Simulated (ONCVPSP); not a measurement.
# An ONCV potential for iron, from input to tests

Do these settings give a usable potential? It is generated, then checked for transferability, scattering, ghosts and hardness.

Method: ONCVPSP 4.0.1.1 (patched build), LDA (Perdew-Wang 92), scalar-relativistic.

### 1 The design

Typed settings, in words:

```
element                 : iron (Fe, Z = 26)
type                    : optimised norm-conserving Vanderbilt (ONCV)
frozen core             : [Ne]
valence charge          : 16
reference configuration : 3s2 3p6 3d6 4s2
partial waves           : 3s+4s: rc 1.05 bohr, ncon 5, nbas 8, qcut 10.9 1/bohr, 2 projectors; 3p: rc 0.95 bohr, ncon 3, nbas 7, qcut 7.8 1/bohr, 2 projectors, debl 0.9 Ha; 3d: rc 1.55 bohr, ncon 4, nbas 8, qcut 7.9 1/bohr, 3 projectors, debl 2.6 Ha
local potential         : polynomial inside 0.90 bohr (lpopt 5, dvloc0 -1 Ha)
core correction         : Teter function, fcfact 2, rcfact 1.6
```

### 2 Generation

File Fe.dat:

```
# ATOM AND REFERENCE CONFIGURATION
# atsym  z   nc   nv     iexc    psfile
  Fe 26.00    3    4  -001012      upf
#
#   n    l    f
    1    0    2.00
    2    0    2.00
    2    1    6.00
    3    0    2.00
    3    1    6.00
    3    2    6.00
    4    0    2.00
#
# PSEUDOPOTENTIAL AND OPTIMIZATION
# lmax
    2
#
#   l,   rc,      ep,       ncon, nbas, qcut
    0    1.05    0.00    5    8   10.90
    1    0.95    0.00    3    7    7.80
    2    1.55    0.00    4    8    7.90
#
# LOCAL POTENTIAL
# lloc, lpopt,  rc(5),   dvloc0
    4    5    0.90   -1.00
#
# VANDERBILT-KLEINMAN-BYLANDER PROJECTORs
# l, nproj, debl
    0    2    2.20
    1    2    0.90
    2    3    2.60
#
# MODEL CORE CHARGE
# icmod, fcfact, rcfact
    3    2.00    1.60
#
# LOG DERIVATIVE ANALYSIS
# epsh1, epsh2, depsh
   -5.00    5.00    0.04
#
# OUTPUT GRID
# rlmax, drl
    6.00    0.01
#
# TEST CONFIGURATIONS
# ncnf
    4
# nvcnf
#   n    l    f
    4
    3    0    2.00
    3    1    6.00
    3    2    6.00
    4    0    1.00
#
    4
    3    0    2.00
    3    1    6.00
    3    2    6.00
    4    0    0.00
#
    4
    3    0    2.00
    3    1    6.00
    3    2    5.00
    4    0    0.00
#
    4
    3    0    2.00
    3    1    6.00
    3    2    6.50
    4    0    1.50
#
```

On the command line:

```sh
$ oncvpsp.x < Fe.dat > Fe.out
```

What the program wrote to Fe.out (without the consistency checks and plot data):

```text
ONCVPSP  (Optimized Norm-Conservinng Vanderbilt PSeudopotential)
scalar-relativistic version 4.0.1.1, modified

#   n    l    f        energy (Ha)
    1    0    2.00    -2.5663032E+02
    2    0    2.00    -3.0056922E+01
    2    1    6.00    -2.5650628E+01
    3    0    2.00    -3.4365997E+00
    3    1    6.00    -2.2023869E+00
    3    2    6.00    -2.8490252E-01
    4    0    2.00    -2.0146417E-01

Reference configufation results
  iterations    28
  all-electron total energy (Ha)   -1.27018906D+03

Begin loop to  construct optimized pseudo wave functions
and semi-local pseudopoentials for all angular momenta

Calculating optimized projector #   1

 for l=   0

    Fraction of norm inside rc  0.805108
    Optimizing pswf for qcut=  10.89 a_B^-1,  ecut=  59.32 Ha
    Residual kinetic energy error=  2.21D-04 Ha

    Energy error per electron        Cutoff
         Ha          eV             Ha
         0.01000     0.27211       42.08
         0.00100     0.02721       52.23
         0.00010     0.00272       85.24
         0.00001     0.00027      151.12

Calculating optimized projector #   2

 for l=   0

    Fraction of norm inside rc  0.029919
    Optimizing pswf for qcut=  10.89 a_B^-1,  ecut=  59.32 Ha
    Residual kinetic energy error=  2.83D-05 Ha

    Energy error per electron        Cutoff
         Ha          eV             Ha
         0.01000     0.27211       28.83
         0.00100     0.02721       43.42
         0.00010     0.00272       53.96
         0.00001     0.00027       79.07

WARNING wellstate: negative energy specified for n= 4 l=  1
WARNING scattering state with energy  0.25000000
WARNING will be used for the first projector

   Wellstate for l =  1  n =  4
     eigenvalue =   0.2500
     asymptotic potential =   0.7500
     half-point radius =  3.2795

Calculating optimized projector #   1

 for l=   1

    Fraction of norm inside rc  0.657797
    Optimizing pswf for qcut=   7.79 a_B^-1,  ecut=  30.34 Ha
    Residual kinetic energy error=  1.32D-03 Ha

    Energy error per electron        Cutoff
         Ha          eV             Ha
         0.01000     0.27211       24.64
         0.00100     0.02721       31.26
         0.00010     0.00272       61.41
         0.00001     0.00027      151.58

Calculating optimized projector #   2

 for l=   1

    Fraction of norm inside rc  0.049742
    Optimizing pswf for qcut=   7.79 a_B^-1,  ecut=  30.34 Ha
    Residual kinetic energy error=  2.89D-04 Ha

    Energy error per electron        Cutoff
         Ha          eV             Ha
         0.01000     0.27211       19.67
         0.00100     0.02721       26.81
         0.00010     0.00272       34.09
         0.00001     0.00027       86.81

   Wellstate for l =  2  n =  5
     eigenvalue =   2.3151
     asymptotic potential =   2.8151
     half-point radius =  3.2951

   Wellstate for l =  2  n =  6
     eigenvalue =   4.9151
     asymptotic potential =   5.4151
     half-point radius =  3.0669

Calculating optimized projector #   1

 for l=   2

    Fraction of norm inside rc  0.792863
    Optimizing pswf for qcut=   7.90 a_B^-1,  ecut=  31.17 Ha
    Residual kinetic energy error=  1.67D-03 Ha

    Energy error per electron        Cutoff
         Ha          eV             Ha
         0.01000     0.27211       26.90
         0.00100     0.02721       38.64
         0.00010     0.00272       95.64
         0.00001     0.00027      128.86

Calculating optimized projector #   2

 for l=   2

    Fraction of norm inside rc  0.124303
    Optimizing pswf for qcut=   7.90 a_B^-1,  ecut=  31.17 Ha
    Residual kinetic energy error=  6.38D-03 Ha

    Energy error per electron        Cutoff
         Ha          eV             Ha
         0.01000     0.27211       29.85
         0.00100     0.02721       67.32
         0.00010     0.00272      121.81
         0.00001     0.00027      136.34

Calculating optimized projector #   3

 for l=   2

    Fraction of norm inside rc  0.136161
    Optimizing pswf for qcut=   7.90 a_B^-1,  ecut=  31.17 Ha
    Residual kinetic energy error=  2.72D-02 Ha

    Energy error per electron        Cutoff
         Ha          eV             Ha
         0.01000     0.27211       34.23
         0.00100     0.02721       56.52
         0.00010     0.00272      115.06
         0.00001     0.00027      165.94

Construct Vanderbilt / Kleinmman-Bylander projectors

B matrix Hermiticity error, ll=   0
   1   2    3.2446E-04

  Orthonormal projector coefficients  2.2493E+01  2.2648E+00

B matrix Hermiticity error, ll=   1
   1   2    2.8856E-04

  Orthonormal projector coefficients  7.0059E+00  1.2187E+00

B matrix Hermiticity error, ll=   2
   1   2   -2.1683E-04
   1   3    2.7723E-04
   2   3    1.5989E-04

  Orthonormal projector coefficients -5.8725E+01 -5.6196E+00 -3.5044E+00

Model core correction analysis
  based on d2Exc/dn_idn_j

d2excae - all-electron derivatives

   -4.078496D-02   -3.811956D-02   -2.806608D-02   -2.323247D-03
   -3.811971D-02   -3.652852D-02   -2.755921D-02   -2.836009D-03
   -2.806644D-02   -2.755943D-02   -2.488621D-02   -7.437519D-03
   -2.323245D-03   -2.835927D-03   -7.435985D-03   -2.858547D-02

d2excps - pseudofunction derivatives with no core correction

   -4.524554D-02   -4.265807D-02   -2.953099D-02   -2.690329D-03
   -4.265825D-02   -4.062949D-02   -2.890266D-02   -3.207273D-03
   -2.953132D-02   -2.890284D-02   -2.714916D-02   -7.358535D-03
   -2.690359D-03   -3.207221D-03   -7.357001D-03   -2.861007D-02

rms 2nd derivative error    2.391283E-03

rmatch, rhocmatch    0.4296   33.7892

Teter function model core charge with specified parameters

d2excps - pseudofunction derivatives with core correction

   -4.151318D-02   -3.903126D-02   -2.837594D-02   -2.447845D-03
   -3.903140D-02   -3.707272D-02   -2.781839D-02   -2.968758D-03
   -2.837614D-02   -2.781847D-02   -2.671025D-02   -7.289821D-03
   -2.447846D-03   -2.968679D-03   -7.288285D-03   -2.859379D-02

rms 2nd derivative error    6.251052E-04

Pseudoatom total energy -120.604613

Diagnostic tests using Vanderbilt-Kleinman-Bylander pseudopotentials
  1 or more projectors used as specified by nproj input data

   l    rcore       rmatch      e in        delta e   norm test  slope test

   0   1.0536915   1.0856839  -3.4365997  -0.0000159   1.0001790   1.0001984
   0   1.0536915   1.0856839  -0.2014642   0.0000083   1.0001030   1.0000834

   1   0.9518046   0.9807035  -2.2023869  -0.0000350   1.0001703   1.0002222
   1   0.9518046   0.9807035   0.2500000   0.0000044   1.0003871   1.0003871

   2   1.5544696   1.6016667  -0.2849025  -0.0000064   1.0000294   1.0000311
   2   1.5544696   1.6016667   2.3150975   0.0000336   1.0000906   1.0000906
   2   1.5544696   1.6016667   4.9150975  -0.0000750   1.0010581   1.0010581

 Testing for bound ghosts
   n   l    E NL Schr. Eq   E Basis Diag.   E Cutoff

   1   0       -3.436616       -3.436500    236.66
   2   0       -0.201456        0.213009    236.66

   2   1       -2.202422       -2.200182    245.13

   3   2       -0.284909       -0.282848    183.50

 Testing for highly-localized positive-energy ghosts
       l    <radius>/rc     E Basis Diag.   E Cutoff

       2        0.974918        7.564617    183.50  WARNING - GHOST(+)

       2        0.846639       30.751822    183.50  WARNING - GHOST(+)

Test configuration 0

   n   l     f        eae           eps        diff
   1   0  2.0000 -256.63032263
   2   0  2.0000  -30.05692186
   2   1  6.0000  -25.65062819
   3   0  2.0000   -3.43659968   -3.43661560   -1.59D-05
   3   1  6.0000   -2.20238692   -2.20242191   -3.50D-05
   3   2  6.0000   -0.28490252   -0.28490889   -6.37D-06
   4   0  2.0000   -0.20146417   -0.20145584    8.33D-06

    Total energies and differences
      AE_ref= -1.27018906D+03  AE_tst= -1.27018906D+03  dif=  0.00D+00
      PS_ref= -1.20604613D+02  PS_tst= -1.20604613D+02  dif= -3.41D-13
      PSP excitation error=  3.41D-13

Test configuration 1

   n   l     f        eae           eps        diff
   1   0  2.0000 -256.94882019
   2   0  2.0000  -30.36854067
   2   1  6.0000  -25.96284607
   3   0  2.0000   -3.75283628   -3.75327889   -4.43D-04
   3   1  6.0000   -2.51896474   -2.51931038   -3.46D-04
   3   2  6.0000   -0.59804520   -0.59878422   -7.39D-04
   4   0  1.0000   -0.46403105   -0.46384028    1.91D-04

    Total energies and differences
      AE_ref= -1.27018906D+03  AE_tst= -1.26985927D+03  dif=  3.30D-01
      PS_ref= -1.20604613D+02  PS_tst= -1.20274882D+02  dif=  3.30D-01
      PSP excitation error=  5.62D-05

Test configuration 2

   n   l     f        eae           eps        diff
   1   0  2.0000 -257.31913211
   2   0  2.0000  -30.72822338
   2   1  6.0000  -26.32344989
   3   0  2.0000   -4.11789648   -4.11921955   -1.32D-03
   3   1  6.0000   -2.88415261   -2.88520347   -1.05D-03
   3   2  6.0000   -0.95677749   -0.95870356   -1.93D-03

    Total energies and differences
      AE_ref= -1.27018906D+03  AE_tst= -1.26925344D+03  dif=  9.36D-01
      PS_ref= -1.20604613D+02  PS_tst= -1.19669364D+02  dif=  9.35D-01
      PSP excitation error=  3.65D-04

Test configuration 3

   n   l     f        eae           eps        diff
   1   0  2.0000 -258.03131058
   2   0  2.0000  -31.46328206
   2   1  6.0000  -27.05631795
   3   0  2.0000   -4.80375017   -4.80135395    2.40D-03
   3   1  6.0000   -3.56117975   -3.55918140    2.00D-03
   3   2  5.0000   -1.59925138   -1.59243995    6.81D-03

    Total energies and differences
      AE_ref= -1.27018906D+03  AE_tst= -1.26798436D+03  dif=  2.20D+00
      PS_ref= -1.20604613D+02  PS_tst= -1.18401615D+02  dif=  2.20D+00
      PSP excitation error=  1.70D-03

Test configuration 4

   n   l     f        eae           eps        diff
   1   0  2.0000 -256.54007862
   2   0  2.0000  -29.95483918
   2   1  6.0000  -25.54972264
   3   0  2.0000   -3.34636252   -3.34656142   -1.99D-04
   3   1  6.0000   -2.11482686   -2.11481783    9.03D-06
   3   2  6.5000   -0.21059554   -0.21169107   -1.10D-03
   4   0  1.5000   -0.18168155   -0.18128050    4.01D-04

    Total energies and differences
      AE_ref= -1.27018906D+03  AE_tst= -1.27021672D+03  dif= -2.77D-02
      PS_ref= -1.20604613D+02  PS_tst= -1.20632697D+02  dif= -2.81D-02
      PSP excitation error=  4.18D-04
```

Wall time 5.8 s (1 thread of Neoverse-N1, shared host).

The projector energies used in the p channel were -2.202, 0.250 Ha; the program set a typed value aside.

All-electron and pseudo partial waves u(r) = r·R(r), from the program's wave files:

| r (bohr) | 3p AE | 3p PS |
| --- | --- | --- |
| 0.078 | -0.4397 | 0.0373 |
| 0.155 | -0.6025 | 0.1419 |
| 0.232 | -0.3507 | 0.2997 |
| 0.310 | 0.0687 | 0.4915 |
| 0.388 | 0.4767 | 0.6896 |
| 0.465 | 0.7920 | 0.8679 |
| 0.542 | 1.0028 | 1.0106 |
| 0.620 | 1.1201 | 1.1071 |
| 0.698 | 1.1608 | 1.1500 |
| 0.775 | 1.1471 | 1.1428 |
| 0.852 | 1.0976 | 1.0968 |
| 0.930 | 1.0253 | 1.0251 |
| 1.008 | 0.9411 | 0.9410 |
| 1.085 | 0.8537 | 0.8536 |
| 1.162 | 0.7668 | 0.7666 |
| 1.240 | 0.6822 | 0.6821 |
| 1.318 | 0.6030 | 0.6029 |
| 1.395 | 0.5311 | 0.5310 |
| 1.472 | 0.4659 | 0.4658 |
| 1.550 | 0.4065 | 0.4064 |
| 1.628 | 0.3536 | 0.3536 |
| 1.705 | 0.3074 | 0.3073 |
| 1.782 | 0.2667 | 0.2666 |
| 1.860 | 0.2305 | 0.2305 |
| 1.938 | 0.1989 | 0.1989 |
| 2.015 | 0.1718 | 0.1717 |

Densities times 4π (e/bohr³); a dash where the program caps the true core:

| r (bohr) | pseudo valence | true core | model core |
| --- | --- | --- | --- |
| 0.078 | 2.495 | – | 64.87 |
| 0.232 | 13.86 | – | 46.95 |
| 0.388 | 29.52 | 63.54 | 23.85 |
| 0.542 | 37.64 | 5.919 | 8.205 |
| 0.698 | 33.51 | 0.4977 | 1.649 |
| 0.852 | 22.85 | 0.04239 | 0.1458 |
| 1.008 | 12.91 | 0.003524 | 0.0004846 |
| 1.162 | 6.609 | 0.0003072 | 0.001377 |
| 1.318 | 3.36 | 2.626e-05 | 8.614e-05 |
| 1.472 | 1.901 | 2.39e-06 | 5.78e-05 |
| 1.628 | 1.167 | 2.138e-07 | 1.694e-05 |
| 1.782 | 0.7715 | 0 | 3.551e-06 |
| 1.938 | 0.5391 | 0 | 3.882e-06 |

### 3 Transferability, from the output's test configurations

Excitation and ionisation energies from 3s2 3p6 3d6 4s2, with the error of the potential.

| valence configuration | charge | ΔE all-electron (eV) | error AE − PS (meV) |
| --- | --- | --- | --- |
| 3s2 3p6 3d6 4s1 | +1 | 8.974 | +1.5 |
| 3s2 3p6 3d6 4s0 | +2 | 25.459 | +9.9 |
| 3s2 3p6 3d5 4s0 | +3 | 59.993 | +46 |
| 3s2 3p6 3d6.5 4s1.5 | 0 | -0.753 | +11 |

### 4 Does it scatter like the atom?

Taken from the files of the generation run. The phase is arctan(r·R′/R) of the radial function R, unwrapped, with energies in Ha. A pole is an energy at which the radial function vanishes at the test radius. The pseudo phase is shifted by a multiple of π to meet the all-electron one at the reference energy. Levels narrower than the energy grid can be missing from the poles. The last column is the largest difference on the grid between −0.5 and +0.5 Ha.

| channel | radius (bohr) | reference (Ha) | poles AE | poles PS | window around the reference with phases within 0.05 rad (Ha) | largest difference near zero (rad) |
| --- | --- | --- | --- | --- | --- | --- |
| s | 1.07 | -0.20 | -1.03 | -1.03 | the whole range | 0.000 |
| p | 0.96 | -2.20 | 1.75 | 1.75 | the whole range | 0.000 |
| d | 1.57 | -0.28 | 0.26 | 0.25 | the whole range | 0.000 |

Phases (rad) along the scan:

| E (Ha) | d AE | d PS | p AE | p PS |
| --- | --- | --- | --- | --- |
| -4.96 | 1.318 | 1.317 | 0.297 | 0.297 |
| -4.48 | 1.301 | 1.300 | 0.014 | 0.014 |
| -4.00 | 1.280 | 1.279 | -0.302 | -0.302 |
| -3.52 | 1.254 | 1.252 | -0.599 | -0.599 |
| -3.04 | 1.219 | 1.217 | -0.837 | -0.837 |
| -2.56 | 1.170 | 1.168 | -1.015 | -1.015 |
| -2.08 | 1.094 | 1.092 | -1.146 | -1.146 |
| -1.60 | 0.958 | 0.956 | -1.245 | -1.245 |
| -1.12 | 0.629 | 0.626 | -1.321 | -1.321 |
| -0.64 | -0.391 | -0.392 | -1.382 | -1.382 |
| -0.16 | -1.291 | -1.291 | -1.432 | -1.432 |
| 0.32 | -1.601 | -1.601 | -1.474 | -1.474 |
| 0.80 | -1.780 | -1.780 | -1.510 | -1.510 |
| 1.28 | -1.956 | -1.956 | -1.542 | -1.542 |
| 1.76 | -2.216 | -2.216 | -1.571 | -1.571 |
| 2.24 | -2.724 | -2.724 | -1.598 | -1.598 |
| 2.72 | -3.514 | -3.514 | -1.624 | -1.624 |
| 3.20 | -4.045 | -4.045 | -1.648 | -1.648 |
| 3.68 | -4.296 | -4.297 | -1.673 | -1.673 |
| 4.16 | -4.432 | -4.432 | -1.697 | -1.697 |
| 4.64 | -4.516 | -4.516 | -1.722 | -1.722 |

### 5 Plane-wave cutoff and ghosts

From the same output: the cutoffs (Ha) at which the residual kinetic energy of the hardest occupied pseudo-wave falls to 1 and 0.1 mHa per electron are 52 Ha and 96 Ha.

The program's own ghost test: no bound ghost flagged; GHOST(+) flagged for d at 205.8 eV, d at 836.8 eV.

Cutoff (Ha) at which the first wave of each channel reaches a given error (Ha per electron):

| error | s | p | d |
| --- | --- | --- | --- |
| 1.0e-02 | 42.1 | 24.6 | 26.9 |
| 3.2e-03 | 47.5 | 28.0 | 29.8 |
| 1.0e-03 | 52.2 | 31.3 | 38.6 |
| 3.2e-04 | 57.8 | 45.3 | 82.5 |
| 1.0e-04 | 85.2 | 61.4 | 95.6 |
| 3.2e-05 | 136.6 | 102.7 | 103.7 |
| 1.0e-05 | 151.1 | 151.6 | 128.9 |

### 6 Outcome

```
                                                quantity                         value
  cutoffs for 1 and 0.1 mHa per electron, occupied waves               52 Ha and 96 Ha
                                            bound ghosts                    none found
                                          GHOST(+) flags      d at 206 eV, d at 837 eV
                            largest test error (AE − PS)  +46 meV, for 3s2 3p6 3d5 4s0
largest phase difference near zero energy, channels read                     0.000 rad
 rms error of d²Exc/dn², without and with the model core             2.39 and 0.63 mHa
                 projector energies reset by the program           p: -2.202, 0.250 Ha
```

**Reading.** By total energies transferability is fair: the largest error is 46 meV on 60.0 eV, for 3s2 3p6 3d5 4s0. That test lies far up in energy; among those under 40 eV, nearer to bonding, the largest error is 11 meV. The potential is hard: the looser tolerance needs 52 Ha. At the looser tolerance the 3s wave is the slowest; 4s needs 43 Ha. No bound ghost shows below the valence levels. Near zero energy the phases of the channels with partial waves agree within 0.001 rad. The program also flags highly localised states, GHOST(+) (d). All of this concerns the isolated atom, not yet a solid.
